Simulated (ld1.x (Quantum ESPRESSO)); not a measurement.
# A TM potential for silicon, from input to tests

Task: generate the file, and judge it by its errors in other configurations, its logarithmic derivatives, its ghosts and its cutoff.

Program: ld1.x (Quantum ESPRESSO) 7.5. Reference atom: PBEsol, scalar-relativistic, spherical and spin-unpolarised. All values are calculated.

## (1) Starting point

The settings as typed:

| Item | Value |
| --- | --- |
| element | silicon (Si, Z = 14) |
| type | norm-conserving Troullier–Martins (Kleinman–Bylander form) |
| frozen core | [Ne] |
| valence charge | 4 |
| reference configuration | 3s2 3p2 |
| partial waves | 3p (bound): rc 1.04 bohr; 3d channel at -0.05 Ry: rc 1.38 bohr; 3s (bound): rc 1.42 bohr |
| local potential | the s channel |
| core correction | not asked for |

The outer shells as boxes (Hund's rule for the drawing; the calculation is spin-unpolarised):

```
[Ne] core
3s [↑↓]
3p [↑ ][↑ ][  ]
```

## (2) Generation

Si.in reads:

```
 &input
   title='Si', zed=14., rel=1, dft='PBESOL', iswitch=3,
   config='[Ne] 3s2 3p2 3d-2',
   nld=3, rlderiv=1.55, eminld=-3.0, emaxld=5.0, deld=0.02
 /
 &inputp
   pseudotype=2, tm=.true., lloc=0,
   nlcc=.false.,
   file_pseudopw='Si.UPF', file_wfcaegen='ae.wfc', file_wfcncgen='nc.wfc', file_beta='beta', file_chi='chi'
 /
3
3P  2  1   2.00   0.00  1.04  1.04  0.0
3D  3  2  -2.00  -0.05  1.38  1.38  0.0
3S  1  0   2.00   0.00  1.42  1.42  0.0
 &test
   configts(1)='3s2 3p2'
 /
```

Launch:

```bash
$ ld1.x < Si.in > Si.out
```

The output, Si.out (without the banner and most projector matrices):

```text
     Program LD1 v.7.5
     --------------------------- All-electron run ----------------------------

     Si
     scalar relativistic calculation

     atomic number is 14.00
     dft =PBESOL   lsd =0 sic =0 latt =0  beta=0.20 tr2=1.0E-14
     Exchange-correlation= PBESOL
                           (   1   4  10   8   0   0   0)
     mesh =1141 r(mesh) = 100.57892 a.u. xmin = -7.00 dx = 0.01250
     1 Ry =  13.60569312 eV, c = 137.03599908

     n l     nl                  e(Ry)          e(Ha)          e(eV)
     1 0     1S 1( 2.00)      -130.9990       -65.4995     -1782.3324
     2 0     2S 1( 2.00)       -10.2257        -5.1129      -139.1279
     2 1     2P 1( 6.00)        -7.0136        -3.5068       -95.4248
     3 0     3S 1( 2.00)        -0.7915        -0.3957       -10.7685
     3 1     3P 1( 2.00)        -0.2982        -0.1491        -4.0571

     final scf error:  6.2E-15 reached in  20 iterations

     Etot =    -578.597829 Ry,    -289.298915 Ha,   -7872.224505 eV

     Ekin =     579.894884 Ry,     289.947442 Ha,    7889.871831 eV
     Encl =   -1382.421929 Ry,    -691.210964 Ha,  -18808.808532 eV
     Eh   =     264.113140 Ry,     132.056570 Ha,    3593.442338 eV
     Exc  =     -40.183924 Ry,     -20.091962 Ha,    -546.730142 eV

     normalization and overlap integrals

     s(1S/1S) =  1.000000  <r> =   0.1114  <r2> =    0.0167  r(max) =   0.0723
     s(2S/2S) =  1.000000  <r> =   0.5688  <r2> =    0.3868  r(max) =   0.4543
     s(2P/2P) =  1.000000  <r> =   0.5380  <r2> =    0.3655  r(max) =   0.3861
     s(3S/3S) =  1.000000  <r> =   2.1657  <r2> =    5.4671  r(max) =   1.7967
     s(3P/3P) =  1.000000  <r> =   2.7905  <r2> =    9.3722  r(max) =   2.1672

     ------------------------ End of All-electron run ------------------------

     --------------------- Generating NC pseudopotential ---------------------

      Generating local pot.: lloc=0, matching radius rcloc =   1.4200

      Wfc   3P  rcut= 1.037  Using Troullier-Martins method

      Wfc   3D  rcut= 1.365  Using Troullier-Martins method

     ------------------- End of pseudopotential generation -------------------

     [... the all-electron block is printed once more ...]


     Computing logarithmic derivative in   1.55615
     Computing logarithmic derivative in   1.55615
     Computing the partial wave expansion
       no projector for channel:   0
     R is outside the sphere for l=    1 j= 0.00
     R is outside the sphere for l=    2 j= 0.00

     ---------------------- Testing the pseudopotential ----------------------

     Si
     scalar relativistic calculation

     atomic number is 14.00   valence charge is  4.00
     dft =PBESOL   lsd =0 sic =0 latt =0  beta=0.20 tr2=1.0E-14
     mesh =1141 r(mesh) = 100.57892 xmin = -7.00 dx = 0.01250

     n l     nl             e AE (Ry)        e PS (Ry)    De AE-PS (Ry)
     1 0     3S   1( 2.00)       -0.79147       -0.79147        0.00000
     2 1     3P   1( 2.00)       -0.29819       -0.29817       -0.00002

     eps = 9.7E-15  iter = 64

     Etot =    -578.597829 Ry,    -289.298915 Ha,   -7872.224505 eV
     Etotps =    -7.473218 Ry,      -3.736609 Ha,    -101.678308 eV

     Ekin =       4.568074 Ry,       2.284037 Ha,      62.151811 eV
     Encl =     -13.798136 Ry,      -6.899068 Ha,    -187.733205 eV
     Ehrt =       5.873070 Ry,       2.936535 Ha,      79.907194 eV
     Ecxc =      -1.945863 Ry,      -0.972932 Ha,     -26.474819 eV
     Epseu=      -2.170363 Ry,      -1.085181 Ha,     -29.529289 eV

     ---------------------- End of pseudopotential test ----------------------
```

Wall time 2.2 s (1 thread of Neoverse-V1, shared host). This counts the later configuration tests of the new file too.

All-electron and pseudo partial waves u(r) = r·R(r), from the program's wave files:

```tsv
r (bohr)	3s AE	3s PS	3p AE	3p PS
0.071	0.1702	0.0217	-0.0619	0.0399
0.142	0.0189	0.0435	-0.1560	0.1358
0.213	-0.1601	0.0657	-0.2244	0.2306
0.284	-0.2822	0.0883	-0.2562	0.2736
0.355	-0.3350	0.1116	-0.2553	0.2550
0.426	-0.3294	0.1357	-0.2294	0.2027
0.497	-0.2812	0.1610	-0.1860	0.1497
0.568	-0.2053	0.1878	-0.1315	0.1125
0.639	-0.1136	0.2167	-0.0706	0.0937
0.710	-0.0146	0.2480	-0.0069	0.0913
0.781	0.0852	0.2823	0.0571	0.1047
0.852	0.1816	0.3202	0.1196	0.1353
0.923	0.2719	0.3618	0.1794	0.1817
0.994	0.3544	0.4071	0.2357	0.2357
1.065	0.4283	0.4552	0.2881	0.2881
1.136	0.4933	0.5046	0.3363	0.3363
1.207	0.5496	0.5531	0.3804	0.3804
1.278	0.5975	0.5981	0.4203	0.4203
1.349	0.6374	0.6374	0.4562	0.4562
1.420	0.6697	0.6697	0.4881	0.4881
1.491	0.6950	0.6950	0.5160	0.5160
1.562	0.7137	0.7137	0.5402	0.5402
1.633	0.7266	0.7266	0.5608	0.5608
1.704	0.7342	0.7342	0.5780	0.5780
1.775	0.7370	0.7370	0.5921	0.5921
1.846	0.7357	0.7357	0.6033	0.6033
```

## (3) Transferability test

Si.test.in reads:

```
 &input
   title='Si', zed=14., rel=1, dft='PBESOL', iswitch=2,
   config='[Ne] 3s2 3p2 3d-2'
 /
 &test
   file_pseudo='Si.UPF', nconf=8,
   configts(1)='3s2 3p2',
   configts(2)='3s2 3p1',
   configts(3)='3s2 3p0',
   configts(4)='3s1 3p0',
   configts(5)='3s2 3p1.5',
   configts(6)='3s1 3p2',
   configts(7)='3s2 3p2.3',
   configts(8)='3s0 3p4'
 /
```

Launch:

```bash
$ ld1.x < Si.test.in > Si.test.out
```

Si.test.out, the pseudopotential blocks, each with the warnings that came before it:

```text
     ---------------------- Testing the pseudopotential ----------------------

     Si
     scalar relativistic calculation

     atomic number is 14.00   valence charge is  4.00
     dft =PBESOL   lsd =0 sic =0 latt =0  beta=0.20 tr2=1.0E-14
     mesh =1141 r(mesh) = 100.57892 xmin = -7.00 dx = 0.01250

     n l     nl             e AE (Ry)        e PS (Ry)    De AE-PS (Ry)
     1 0     3S   1( 2.00)       -0.79147       -0.79147        0.00000
     2 1     3P   1( 2.00)       -0.29819       -0.29817       -0.00002

     eps = 9.3E-15  iter =142

     Etot =    -578.597829 Ry,    -289.298915 Ha,   -7872.224505 eV
     Etotps =    -7.473218 Ry,      -3.736609 Ha,    -101.678308 eV

     Ekin =       4.568074 Ry,       2.284037 Ha,      62.151811 eV
     Encl =     -13.798136 Ry,      -6.899068 Ha,    -187.733205 eV
     Ehrt =       5.873070 Ry,       2.936535 Ha,      79.907194 eV
     Ecxc =      -1.945863 Ry,      -0.972932 Ha,     -26.474819 eV
     Epseu=      -2.170363 Ry,      -1.085181 Ha,     -29.529289 eV

     ---------------------- End of pseudopotential test ----------------------

     ---------------------- Testing the pseudopotential ----------------------

     Si
     [...]
     n l     nl             e AE (Ry)        e PS (Ry)    De AE-PS (Ry)
     1 0     3S   1( 2.00)       -1.39551       -1.39585        0.00034
     2 1     3P   1( 1.00)       -0.85454       -0.85296       -0.00158

     eps = 8.6E-15  iter = 57

     Etot =    -578.030952 Ry,    -289.015476 Ha,   -7864.511746 eV
     Etotps =    -6.906909 Ry,      -3.453455 Ha,     -93.973287 eV
     dEtot_ae =       0.566877 Ry
     dEtot_ps =       0.566309 Ry,   Delta E=       0.000569 Ry

     [...]
     ---------------------- End of pseudopotential test ----------------------

     Warning: convergence not achieved
     ---------------------- Testing the pseudopotential ----------------------

     Si
     [...]
     n l     nl             e AE (Ry)        e PS (Ry)    De AE-PS (Ry)
     1 0     3S   1( 2.00)       -2.09391       -2.09466        0.00076
     2 1     3P   1( 0.00)       -1.50483       -1.48880       -0.01603  !

     eps = 1.2E-13  iter =201

     Etot =    -576.857661 Ry,    -288.428831 Ha,   -7848.548313 eV
     Etotps =    -5.739145 Ry,      -2.869573 Ha,     -78.085048 eV
     dEtot_ae =       1.740168 Ry
     dEtot_ps =       1.734073 Ry,   Delta E=       0.006095 Ry

     [...]
     ---------------------- End of pseudopotential test ----------------------

     ---------------------- Testing the pseudopotential ----------------------

     Si
     [...]
     n l     nl             e AE (Ry)        e PS (Ry)    De AE-PS (Ry)
     1 0     3S   1( 1.00)       -2.89271       -2.88782       -0.00489
     2 1     3P   1( 0.00)       -2.25619       -2.23394       -0.02225  !

     eps = 9.8E-15  iter = 69

     Etot =    -574.366136 Ry,    -287.183068 Ha,   -7814.649383 eV
     Etotps =    -3.248732 Ry,      -1.624366 Ha,     -44.201255 eV
     dEtot_ae =       4.231693 Ry
     dEtot_ps =       4.224486 Ry,   Delta E=       0.007208 Ry

     [...]
     ---------------------- End of pseudopotential test ----------------------

     ---------------------- Testing the pseudopotential ----------------------

     Si
     [...]
     n l     nl             e AE (Ry)        e PS (Ry)    De AE-PS (Ry)
     1 0     3S   1( 2.00)       -1.07904       -1.07917        0.00013
     2 1     3P   1( 1.50)       -0.56219       -0.56169       -0.00050

     eps = 5.7E-15  iter = 29

     Etot =    -578.384058 Ry,    -289.192029 Ha,   -7869.315998 eV
     Etotps =    -7.259547 Ry,      -3.629773 Ha,     -98.771165 eV
     dEtot_ae =       0.213771 Ry
     dEtot_ps =       0.213671 Ry,   Delta E=       0.000100 Ry

     [...]
     ---------------------- End of pseudopotential test ----------------------

     Warning: convergence not achieved
     ---------------------- Testing the pseudopotential ----------------------

     Si
     [...]
     n l     nl             e AE (Ry)        e PS (Ry)    De AE-PS (Ry)
     1 0     3S   1( 1.00)       -1.44883       -1.44057       -0.00826  !
     2 1     3P   1( 2.00)       -0.90079       -0.90037       -0.00043

     eps = 5.3E-14  iter =201

     Etot =    -577.486398 Ry,    -288.743199 Ha,   -7857.102712 eV
     Etotps =    -6.365194 Ry,      -3.182597 Ha,     -86.602873 eV
     dEtot_ae =       1.111431 Ry
     dEtot_ps =       1.108024 Ry,   Delta E=       0.003407 Ry

     [...]
     ---------------------- End of pseudopotential test ----------------------

     ---------------------- Testing the pseudopotential ----------------------

     Si
     [...]
     n l     nl             e AE (Ry)        e PS (Ry)    De AE-PS (Ry)
     1 0     3S   1( 2.00)       -0.63651       -0.63643       -0.00008
     2 1     3P   1( 2.30)       -0.15663       -0.15672        0.00009

     eps = 5.1E-15  iter =133

     Etot =    -578.665689 Ry,    -289.332845 Ha,   -7873.147788 eV
     Etotps =    -7.541095 Ry,      -3.770547 Ha,    -102.601820 eV
     dEtot_ae =      -0.067860 Ry
     dEtot_ps =      -0.067877 Ry,   Delta E=       0.000017 Ry

     [...]
     ---------------------- End of pseudopotential test ----------------------

     ---------------------- Testing the pseudopotential ----------------------

     Si
     [...]
     n l     nl             e AE (Ry)        e PS (Ry)    De AE-PS (Ry)
     1 0     3S   1( 0.00)       -0.89550       -0.88297       -0.01252  !
     2 1     3P   1( 4.00)       -0.38013       -0.37840       -0.00173

     eps = 6.6E-15  iter = 13

     Etot =    -577.588223 Ry,    -288.794112 Ha,   -7858.488120 eV
     Etotps =    -6.475997 Ry,      -3.237999 Ha,     -88.110431 eV
     dEtot_ae =       1.009606 Ry
     dEtot_ps =       0.997221 Ry,   Delta E=       0.012385 Ry

     [...]
     ---------------------- End of pseudopotential test ----------------------
```

The tests as a table, with energies relative to 3s2 3p2. A star marks tests that logged a warning.

| valence configuration | charge | ΔE all-electron (eV) | error AE − PS (meV) |
| --- | --- | --- | --- |
| 3s2 3p1 | +1 | 7.713 | +7.7 |
| 3s2 3p0 * | +2 | 23.676 | +83 |
| 3s1 3p0 | +3 | 57.575 | +98 |
| 3s2 3p1.5 | +0.5 | 2.909 | +1.4 |
| 3s1 3p2 * | +1 | 15.122 | +46 |
| 3s2 3p2.3 | -0.3 | -0.923 | +0.2 |
| 3s0 3p4 | 0 | 13.736 | +169 |

## (4) Logarithmic derivatives

Taken from the files of the generation run. The phase is arctan(r·u′/u) with u = r·R, unwrapped, with energies in Ry. A pole is an energy at which the radial function vanishes at the test radius. The pseudo phase is shifted by a multiple of π to meet the all-electron one at the reference energy. Levels narrower than the energy grid can be missing from the poles. The last column is the largest difference on the grid between −1 and +1 Ry.

```tsv
channel	radius (bohr)	reference (Ry)	poles AE	poles PS	window around the reference with phases within 0.05 rad (Ry)	largest difference near zero (rad)
s	1.56	-0.79	none	4.78	below 2.1	0.036
p	1.56	-0.30	none	1.99	below 0.5	0.134
d	1.56	-0.05	none	none	the whole range	0.002
```

Phases (rad) along the scan:

```tsv
E (Ry)	p AE	p PS	d AE	d PS
-3.00	1.186	1.166	1.232	1.233
-2.52	1.149	1.132	1.209	1.210
-2.04	1.103	1.089	1.182	1.182
-1.56	1.043	1.033	1.147	1.148
-1.08	0.964	0.958	1.104	1.104
-0.60	0.853	0.851	1.047	1.047
-0.12	0.691	0.690	0.969	0.969
0.36	0.448	0.424	0.857	0.857
0.84	0.100	-0.035	0.686	0.688
1.32	-0.313	-0.695	0.417	0.423
1.80	-0.675	-1.333	0.013	0.032
2.28	-0.933	-1.957	-0.455	-0.423
2.76	-1.105	-2.843	-0.828	-0.792
3.24	-1.222	-3.638	-1.071	-1.036
3.72	-1.306	-4.029	-1.226	-1.194
4.20	-1.369	-4.231	-1.331	-1.300
4.68	-1.418	-4.353	-1.407	-1.375
```

## (5) Cutoff and ghost test in a Bessel basis

This step uses the generator's waves and projectors in a separate script. Basis: spherical Bessel functions vanishing at 20 bohr, q² up to the cutoff; potential fixed at the reference.

All-electron valence levels (Ry): 3p -0.2982, 3s -0.7915. The lowest levels of each channel (Ry) by cutoff; the last column sums, over occupied levels, occupation times the distance from the level at 400 Ry. A positive value at high cutoff is not a bound level.

```tsv
cutoff (Ry)	p #1	d #1	s #1	f #1	Σ f·Δε (mRy)
8	-0.2466	0.0571	-0.7626	0.1099	160.6
18	-0.2595	0.0569	-0.7834	0.1099	93.3
35	-0.2610	0.0567	-0.7900	0.1099	77.0
55	-0.2630	0.0567	-0.7908	0.1099	71.3
90	-0.2647	0.0567	-0.7914	0.1099	66.8
140	-0.2697	0.0567	-0.7915	0.1099	56.7
230	-0.2901	0.0567	-0.7915	0.1099	15.8
260	-0.2954	0.0567	-0.7915	0.1099	5.2
300	-0.2977	0.0567	-0.7915	0.1099	0.6
400	-0.2980	0.0567	-0.7915	0.1099	0.0
```

The sum stays within 10 mRy from 260 Ry and within 1 mRy from 300 Ry. The sum leaves out empty levels, which can need more. Ghost test: no level below the all-electron spectrum of its channel (p, d, s, f tested).

## (6) Summary of results

| quantity | value |
| --- | --- |
| cutoffs for 10 and 1 mRy, occupied levels | 260 Ry and 300 Ry |
| bound ghosts | none found |
| largest test error (AE − PS) | +169 meV, for 3s0 3p4 |
| largest phase difference near zero energy, channels read | 0.134 rad |

What this shows: By total energies transferability is poor: the largest error is 169 meV on 13.7 eV, for 3s0 3p4. By its cutoff, 260 Ry for the looser tolerance, it is very hard. The slowest occupied level is 3p: taken alone it needs 300 Ry to come within 1 mRy, against 40 Ry for 3s. No bound ghost shows below the valence levels. Of the channels read, p scatters worst near zero energy, by up to 0.13 rad. The pseudo curves have a pole with no partner nearby in the atom's: p at 1.99 Ry. At positive energy that is a spurious or a displaced resonance.
